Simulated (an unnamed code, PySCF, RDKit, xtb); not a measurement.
# LiB2NH2: a search for the lowest isomer, part 2 of 2

Task: start from the formula LiB2NH2, draw up candidate structures, narrow them down in stages, and characterise the one that lies lowest at 298.15 K.

xtb, the unnamed code and PySCF; isolated molecules.

## 12. Putting it together

Energies in kcal/mol from c441a; G adds the thermal terms to the CCSD(T)/def2-TZVPP energy. The columns left of the relaxed level are at the tight-binding geometries.

| label | SMILES | spin | GFN2-xTB | HF/STO-3G | r2SCAN-D4/def2-SVP | B3LYP-D3(BJ)/6-311G** | HF/def2-TZVPP | MP2/def2-TZVPP | CCSD(T)/def2-TZVPP | G | share at equilibrium | T1 |
| --- | --- | --- | --- | --- | --- | --- | --- | --- | --- | --- | --- | --- |
| c441a | [Li][B][N][BH2] ‡ | singlet | 0.0 | 0.0 | 0.0 | 0.0 | 0.0 | 0.0 | 0.0 | 0.0 | 57.6 % | 0.014 |
| c705a | [Li]1[BH]2[BH][N]12 ‡ | singlet | 8.0 | 0.0 | -1.1 | -0.9 | 6.1 | -3.0 | -0.7 | 0.2 | 42.4 % | 0.012 |
| c906a | [Li][N][B][BH2] ‡ | singlet | 10.4 | 5.5 | 9.1 | 6.0 | 11.6 | 6.4 | 7.8 | 7.2 | < 0.1 % | 0.019 |

‡ marks the bonded skeleton alone, with all bonds drawn single: no Lewis structure was assigned that passes a check against the bond lengths.

Lowest found: c441a, `[Li][B][N][BH2]` ‡, a singlet of point group C2v. Bond lengths: B2–Li3 2.095 Å, B1–N4 1.389 Å, B2–N4 1.276 Å, B1–H5 1.201 Å, B1–H6 1.201 Å. Angles: Li3–B2–N4 180.0°, B1–N4–B2 180.0°, N4–B1–H5 120.7°, N4–B1–H6 120.7°, H5–B1–H6 118.6°.

```xyz
6

B    -2.0344    0.0136   -0.9662
B    -2.5619   -1.7824    0.9318
Li   -2.9755   -3.1934    2.4240
N    -2.3096   -0.9225    0.0229
H    -1.1168    0.7798   -0.8473
H    -2.7090    0.0740   -1.9584
```

‡ marks the bonded skeleton alone, with all bonds drawn single: no Lewis structure was assigned that passes a check against the bond lengths.

## 13. Density, orbitals and dipole (PBE0/def2-TZVPD)

Input file input.yaml:

```yaml
crystal:
  periodic: [false, false, false]
  atoms:
    - {symbol: B, position_ang: [-2.034408, 0.013587, -0.966172]}
    - {symbol: B, position_ang: [-2.561901, -1.782404, 0.931808]}
    - {symbol: Li, position_ang: [-2.975501, -3.193429, 2.424036]}
    - {symbol: "N", position_ang: [-2.309553, -0.922530, 0.022893]}
    - {symbol: H, position_ang: [-1.116799, 0.779848, -0.847282]}
    - {symbol: H, position_ang: [-2.708979, 0.074037, -1.958435]}
basis:
  gaussian: {orbitals: def2-TZVPD}
output: {forces: true, orbitals: {seedname: orbitals}}
hamiltonian: {xc: pbe0}
```

Run with:

```sh
$ dft run input.yaml --threads 1 --pin off --max-ram 2610MiB --events-out events.jsonl --progress --plain --runs-dir runs
```

What it wrote, cut to the lines that bear on the results:

```text
Warning: RAYON_NUM_THREADS=1 ignored (pool sized by the plan → 1); use --threads N
Functional definition: PBE0
  name "PBE0"
[...]
776 factors; their error is unknown
[...]
mean field -3076.62623080 eV, -113.0639285697 hartree, gradient 1.6e-5 eV, S^2 0.000000; 0 other end points of the search recorded, 0 dependent functions left out
[...]
reference -3076.62627872 eV, -113.0639303307 hartree; 11, 11 occupied and 135, 135 virtual orbitals, 776 factors
[...]
Atom 1 at    -2.561901    -1.782404     0.931808 Å, force     0.044247     0.150856    -0.159416 eV/Å
Atom 2 at    -2.975501    -3.193429     2.424036 Å, force    -0.010917    -0.036904     0.038883 eV/Å
Atom 3 at    -2.309553    -0.922530     0.022893 Å, force    -0.001532    -0.006078     0.006602 eV/Å
Atom 4 at    -1.116799     0.779848    -0.847282 Å, force     0.075821     0.054258     0.022925 eV/Å
Atom 5 at    -2.708979     0.074037    -1.958435 Å, force    -0.061999    -0.006988    -0.073038 eV/Å
Dipole moment:    -0.358949    -1.224279     1.294611 e Å
```

Wall time 8.1 s (1 thread of Intel Xeon at 2.50GHz (Skylake/Cascade Lake), shared host).

## 14. Frequencies after a tight-binding relaxation (GFN2-xTB)

Input file start.xyz:

```xyz
6
c441a
B     -2.034408     0.013587    -0.966172
B     -2.561901    -1.782404     0.931808
Li    -2.975501    -3.193429     2.424036
N     -2.309553    -0.922530     0.022893
H     -1.116799     0.779848    -0.847282
H     -2.708979     0.074037    -1.958435
```

Run with:

```sh
$ xtb start.xyz --gfn 2 --ohess tight
```

What it wrote, cut to the lines that bear on the results:

```text
[...]
         ::                     SUMMARY                     ::
         :::::::::::::::::::::::::::::::::::::::::::::::::::::
         :: total energy              -6.675233044057 Eh    ::
         :: gradient norm              0.000295396837 Eh/a0 ::
         :: HOMO-LUMO gap              3.125215923067 eV    ::
         ::.................................................::
         :: SCC energy                -6.782098680326 Eh    ::
         :: -> isotropic ES            0.050730851271 Eh    ::
         :: -> anisotropic ES          0.012819991050 Eh    ::
         :: -> anisotropic XC         -0.004594364265 Eh    ::
         :: -> dispersion             -0.002354939183 Eh    ::
         :: repulsion energy           0.106865636269 Eh    ::
         :: add. restraining           0.000000000000 Eh    ::
         :: total charge               0.000000000000 e     ::
         :::::::::::::::::::::::::::::::::::::::::::::::::::::
[...]
          | TOTAL ENERGY               -6.675233044058 Eh   |
          | TOTAL ENTHALPY             -6.640603803715 Eh   |
          | TOTAL FREE ENERGY          -6.673539353391 Eh   |
          | GRADIENT NORM               0.000295202606 Eh/α |
[...]
```

## 15. Electronic excitations (TD-PBE0/def2-SVPD)

An in-house driver calls PySCF's response routines at TD-PBE0/def2-SVPD; it has no typed input.

What it wrote:

```text
coarse grid: 5552 points
cycle   1  E = -112.8752065534  dE =  1.401e-01  |g| = 4.627e-01  |ddm| = 8.019e+00
cycle   2  E = -112.7374836700  dE =  1.377e-01  |g| = 8.784e-01  |ddm| = 1.753e+00
cycle   3  E = -112.9350288720  dE = -1.975e-01  |g| = 9.134e-02  |ddm| = 8.577e-01
cycle   4  E = -112.9371041206  dE = -2.075e-03  |g| = 3.993e-02  |ddm| = 6.254e-01
cycle   5  E = -112.9376425667  dE = -5.384e-04  |g| = 7.281e-03  |ddm| = 9.471e-02
cycle   6  E = -112.9376612460  dE = -1.868e-05  |g| = 5.434e-04  |ddm| = 2.007e-02
cycle   7  E = -112.9376613807  dE = -1.348e-07  |g| = 8.656e-05  |ddm| = 4.677e-03
final grid: 55000 points
cycle   8  E = -112.9491091462  dE = -2.243e-05  |g| = 3.286e-03  |ddm| = 1.910e-01
cycle   9  E = -112.9491067463  dE =  2.400e-06  |g| = 4.839e-03  |ddm| = 4.819e-02
cycle  10  E = -112.9491122278  dE = -5.481e-06  |g| = 1.003e-03  |ddm| = 5.186e-03
cycle  11  E = -112.9491124948  dE = -2.670e-07  |g| = 1.718e-04  |ddm| = 3.135e-03
cycle  12  E = -112.9491125026  dE = -7.819e-09  |g| = 7.679e-05  |ddm| = 7.853e-04
cycle  13  E = -112.9491125045  dE = -1.885e-09  |g| = 4.663e-06  |ddm| = 3.468e-04
cycle  14  E = -112.9491125045  dE = -1.040e-11  |g| = 9.487e-07  |ddm| = 7.458e-05
converged SCF energy = -112.9491125045

Static polarisability (au): isotropic 55.961, principal 42.501 46.234 79.149

Singlet excitations
state   eV       nm        f      main configurations
  1   3.8479    322.2   0.00000   H->L+1 0.91, H->L+3 0.08
  2   4.1025    302.2   0.00381   H->L 0.99
  3   4.3513    284.9   0.10906   H-1->L 0.98
  4   4.9167    252.2   0.14514   H-1->L+1 0.99
  5   4.9487    250.5   0.06948   H->L+2 0.92
  6   5.2415    236.5   0.15089   H-1->L+2 0.98
  7   5.3014    233.9   0.00000   H->L+3 0.89
  8   5.7844    214.3   0.00005   H-2->L 0.98

Triplet excitations (Tamm-Dancoff, eV): 3.5744 3.5934 3.9749
```

The roots found:

| excited state | energy (eV) | strength |
| --- | --- | --- |
| 1 | 3.848 | 0.0000 |
| 2 | 4.103 | 0.0038 |
| 3 | 4.351 | 0.1091 |
| 4 | 4.917 | 0.1451 |
| 5 | 4.949 | 0.0695 |
| 6 | 5.242 | 0.1509 |
| 7 | 5.301 | 0.0000 |
| 8 | 5.784 | 0.0001 |

## 16. NMR shieldings (GIAO PBE0/pcSseg-1)

An in-house driver calls PySCF's response routines at GIAO PBE0/pcSseg-1; it has no typed input.

What it wrote:

```text
coarse grid: 5552 points
cycle   1  E = -112.9374177025  dE =  1.599e-01  |g| = 4.766e-01  |ddm| = 1.928e+00
cycle   2  E = -112.7949345907  dE =  1.425e-01  |g| = 9.021e-01  |ddm| = 9.577e-01
cycle   3  E = -112.9992370967  dE = -2.043e-01  |g| = 9.650e-02  |ddm| = 6.058e-01
cycle   4  E = -113.0014778885  dE = -2.241e-03  |g| = 4.082e-02  |ddm| = 1.148e-01
cycle   5  E = -113.0020197537  dE = -5.419e-04  |g| = 8.113e-03  |ddm| = 4.130e-02
cycle   6  E = -113.0020419581  dE = -2.220e-05  |g| = 6.007e-04  |ddm| = 7.731e-03
cycle   7  E = -113.0020421080  dE = -1.499e-07  |g| = 9.212e-05  |ddm| = 1.041e-03
final grid: 55000 points
cycle   8  E = -113.0133978397  dE = -2.629e-05  |g| = 3.452e-03  |ddm| = 1.522e-02
cycle   9  E = -113.0133964193  dE =  1.420e-06  |g| = 4.619e-03  |ddm| = 7.540e-03
cycle  10  E = -113.0134012881  dE = -4.869e-06  |g| = 1.178e-03  |ddm| = 3.534e-03
cycle  11  E = -113.0134016248  dE = -3.367e-07  |g| = 2.006e-04  |ddm| = 9.249e-04
cycle  12  E = -113.0134016358  dE = -1.099e-08  |g| = 8.448e-05  |ddm| = 2.341e-04
cycle  13  E = -113.0134016380  dE = -2.221e-09  |g| = 4.774e-06  |ddm| = 6.902e-05
cycle  14  E = -113.0134016380  dE = -8.953e-12  |g| = 1.166e-06  |ddm| = 6.471e-06
converged SCF energy = -113.0134016380

GIAO shielding tensors (ppm)
atom      isotropic    diamagn.    paramagn.     s11        s22        s33       span
  0 B       54.587     195.697    -141.110      1.882     40.363    121.516    119.634
  1 B       55.676     206.481    -150.805      9.730     19.103    138.195    128.466
  2 Li      89.619      98.741      -9.122     83.044     83.849    101.962     18.918
  3 N       14.854     318.701    -303.847   -139.322    -51.085    234.969    374.291
  4 H       25.740      31.486      -5.746     25.103     25.924     26.193      1.090
  5 H       25.741      27.501      -1.760     25.105     25.925     26.192      1.086
```

Isotropic shieldings (absolute, not shifts):

| atoms | shielding (ppm) |
| --- | --- |
| B1 | 54.6 |
| B2 | 55.7 |
| Li3 | 89.6 |
| N4 | 14.9 |
| H5 | 25.74 |
| H6 | 25.74 |

## 17. The cation at the same geometry (PBE0/def2-TZVPD)

Input file input.yaml:

```yaml
crystal:
  periodic: [false, false, false]
  atoms:
    - {symbol: B, position_ang: [-2.034408, 0.013587, -0.966172]}
    - {symbol: B, position_ang: [-2.561901, -1.782404, 0.931808]}
    - {symbol: Li, position_ang: [-2.975501, -3.193429, 2.424036]}
    - {symbol: N, position_ang: [-2.309553, -0.922530, 0.022893]}
    - {symbol: H, position_ang: [-1.116799, 0.779848, -0.847282]}
    - {symbol: H, position_ang: [-2.708979, 0.074037, -1.958435]}
basis:
  gaussian:
    orbitals: def2-TZVPD
total_charge: 1
magnetization:
  spin_polarized: true
  initial_magnetization: 1
hamiltonian:
  xc: pbe0
```

Run with:

```sh
$ dft run input.yaml --threads 1 --pin off --max-ram 2610MiB --events-out events.jsonl --progress --plain --runs-dir runs
```

What it wrote, cut to the lines that bear on the results:

```text
Warning: RAYON_NUM_THREADS=1 ignored (pool sized by the plan → 1); use --threads N
Functional definition: PBE0
  name "PBE0"
[...]
776 factors; their error is unknown
[...]
mean field -3068.26298126 eV, -112.7565848180 hartree, gradient 3.6e-6 eV, S^2 0.755637; 2 other end points of the search recorded, 0 dependent functions left out
reference -3068.26301561 eV, -112.7565860802 hartree; 11, 10 occupied and 135, 136 virtual orbitals, 776 factors
Total energy: -3068.26301561 eV, -112.7565860802 hartree
```

Wall time 59 s (1 thread of Intel Xeon at 2.50GHz (Skylake/Cascade Lake), shared host).

Difference from the parent: 8.36 eV.

## 18. The anion at the same geometry (PBE0/def2-TZVPD)

Edit input.yaml of step 17 so:

```diff
@@ -12,3 +12,3 @@
     orbitals: def2-TZVPD
-total_charge: 1
+total_charge: -1
 magnetization:
@@ -18 +18,3 @@
   xc: pbe0
+scf:
+  lower_state_search: off
```

Run with:

```sh
$ dft run input.yaml --threads 1 --pin off --max-ram 2610MiB --events-out events.jsonl --progress --plain --runs-dir runs
```

What it wrote, cut to the lines that bear on the results:

```text
Warning: RAYON_NUM_THREADS=1 ignored (pool sized by the plan → 1); use --threads N
Functional definition: PBE0
  name "PBE0"
[...]
776 factors; their error is unknown
[...]
mean field -3077.30763268 eV, -113.0889696269 hartree, gradient 8.5e-6 eV, S^2 0.750106; 0 other end points of the search recorded, 0 dependent functions left out
reference -3077.30769681 eV, -113.0889719836 hartree; 12, 11 occupied and 134, 135 virtual orbitals, 776 factors
Total energy: -3077.30769681 eV, -113.0889719836 hartree
Checks for a lower state left out: stability, starts, cluster_reference, orbital_swaps, neighbouring_geometries, increment
```

It took 5.7 s on 1 thread of Intel Xeon at 2.50GHz (Skylake/Cascade Lake), shared host.

Parent less the species with the added electron: 0.68 eV.

## 19. The triplet at the same geometry (PBE0/def2-TZVPD)

Input file input.yaml:

```yaml
crystal:
  periodic: [false, false, false]
  atoms:
    - symbol: B
      position_ang: [-2.034408, 0.013587, -0.966172]
    - symbol: B
      position_ang: [-2.561901, -1.782404, 0.931808]
    - symbol: Li
      position_ang: [-2.975501, -3.193429, 2.424036]
    - symbol: N
      position_ang: [-2.309553, -0.922530, 0.022893]
    - symbol: H
      position_ang: [-1.116799, 0.779848, -0.847282]
    - symbol: H
      position_ang: [-2.708979, 0.074037, -1.958435]
basis:
  gaussian: {orbitals: def2-TZVPD}
magnetization: {spin_polarized: true, initial_magnetization: 2}
hamiltonian: {xc: {name: PBE0}}
```

Run with:

```sh
$ dft run input.yaml --threads 1 --pin off --max-ram 2610MiB --events-out events.jsonl --progress --plain --runs-dir runs
```

What it wrote, cut to the lines that bear on the results:

```text
Warning: RAYON_NUM_THREADS=1 ignored (pool sized by the plan → 1); use --threads N
Functional definition: PBE0
  name "PBE0"
[...]
776 factors; their error is unknown
[...]
mean field -3073.04596070 eV, -112.9323560703 hartree, gradient 1.2e-6 eV, S^2 2.011222; 15 other end points of the search recorded, 0 dependent functions left out
reference -3073.04601507 eV, -112.9323580685 hartree; 12, 10 occupied and 134, 136 virtual orbitals, 776 factors
Total energy: -3073.04601507 eV, -112.9323580685 hartree
```

Run time: 3.2 min. Hardware: 1 thread of Intel Xeon at 2.50GHz (Skylake/Cascade Lake), shared host.

It lies 3.58 eV above the singlet.

## 20. Stability of the closed-shell solution (PBE0/def2-SVP)

Input file run.py:

```python
# B2H2LiN
from pyscf import gto, dft

mol = gto.M(
    atom=[
    ('B', (-2.034408, 0.013587, -0.966172)),
    ('B', (-2.561901, -1.782404, 0.931808)),
    ('Li', (-2.975501, -3.193429, 2.424036)),
    ('N', (-2.309553, -0.922530, 0.022893)),
    ('H', (-1.116799, 0.779848, -0.847282)),
    ('H', (-2.708979, 0.074037, -1.958435)),
],
    spin=0,
    verbose=3,
    basis='def2-svp',
    max_memory=1860,
)

myscf = dft.RKS(mol, xc='pbe0')
myscf = myscf.density_fit(auxbasis='def2-universal-jkfit')
myscf.grids.level = 3
myscf.max_cycle = 100
myscf.kernel()
if not myscf.converged:
    myscf = myscf.newton().run(myscf.mo_coeff, myscf.mo_occ)

e_tot = myscf.e_tot
print('E(%s) = %.9f' % ('PBE0', e_tot))
mo_i, mo_e, stable_i, stable_e = myscf.stability(internal=True, external=True, return_status=True)
print('stable: internal', stable_i, 'external', stable_e)
```

Run with:

```sh
$ OMP_NUM_THREADS=1 python run.py
```

What it wrote:

```text
converged SCF energy = -112.944687497357
E(PBE0) = -112.944687497
<class 'pyscf.df.df_jk.DFRKS'> wavefunction is stable in the internal stability analysis
<class 'pyscf.df.df_jk.DFRKS'> wavefunction is stable in the real -> complex stability analysis
<class 'pyscf.df.df_jk.DFRKS'> wavefunction is stable in the RHF/RKS -> UHF/UKS stability analysis
stable: internal True external True
```

## 21. What came out

This closing draws on all 2 parts.

| quantity | value |
| --- | --- |
| lowest structure found | [Li][B][N][BH2] ‡, singlet, C2v |
| next finalist | [Li]1[BH]2[BH][N]12 ‡, singlet, 0.2 kcal/mol higher in G |
| share at equilibrium, among the finalists | 57.6 % |
| funnel | 61 starts, 21 minima at GFN2-xTB, 8 screening runs, 4 relaxed, 3 ranked |
| harmonic wavenumbers, lowest and highest (B3LYP-D3(BJ)/6-311G**) | 118 and 2558 cm⁻¹ |
| rotational constants, same geometry | 7.837, 0.1428, 0.1402 cm⁻¹ |
| dipole moment (PBE0/def2-TZVPD) | 8.73 D |
| HOMO energy (PBE0/def2-TZVPD) | -6.24 eV |
| LUMO energy (PBE0/def2-TZVPD) | -1.40 eV |
| HOMO–LUMO gap (PBE0/def2-TZVPD) | 4.84 eV |
| lowest excitation (TD-PBE0/def2-SVPD) | 3.85 eV (f = 0.000) |
| strongest of the states computed, same level | 5.24 eV (f = 0.151) |
| lowest triplet excitation, same level, Tamm-Dancoff | 3.57 eV |
| vertical ionisation energy | 8.36 eV |
| vertical electron affinity | 0.68 eV |
| vertical triplet less singlet | +3.58 eV |

What this shows: The lowest structure found is `[Li][B][N][BH2]` ‡. Its margin of 0.2 kcal/mol is inside the likely error of CCSD(T)/def2-TZVPP with harmonic terms (about 2 kcal/mol), so the order of the first two is not settled. The thermal terms turn the order: in electronic energy alone `[Li]1[BH]2[BH][N]12` ‡ is lowest. Lowest found is not proven lowest: the search is finite, and each finalist counts with one conformer. Patterns outside the rules of the enumeration were met only by chance. Bonds to the alkali or alkaline-earth atom are largely ionic, and its place along soft bends is ill-defined. The lowest isomer need not be the one that is made and kept in a bottle, which depends on barriers.

‡ marks the bonded skeleton alone, with all bonds drawn single: no Lewis structure was assigned that passes a check against the bond lengths.
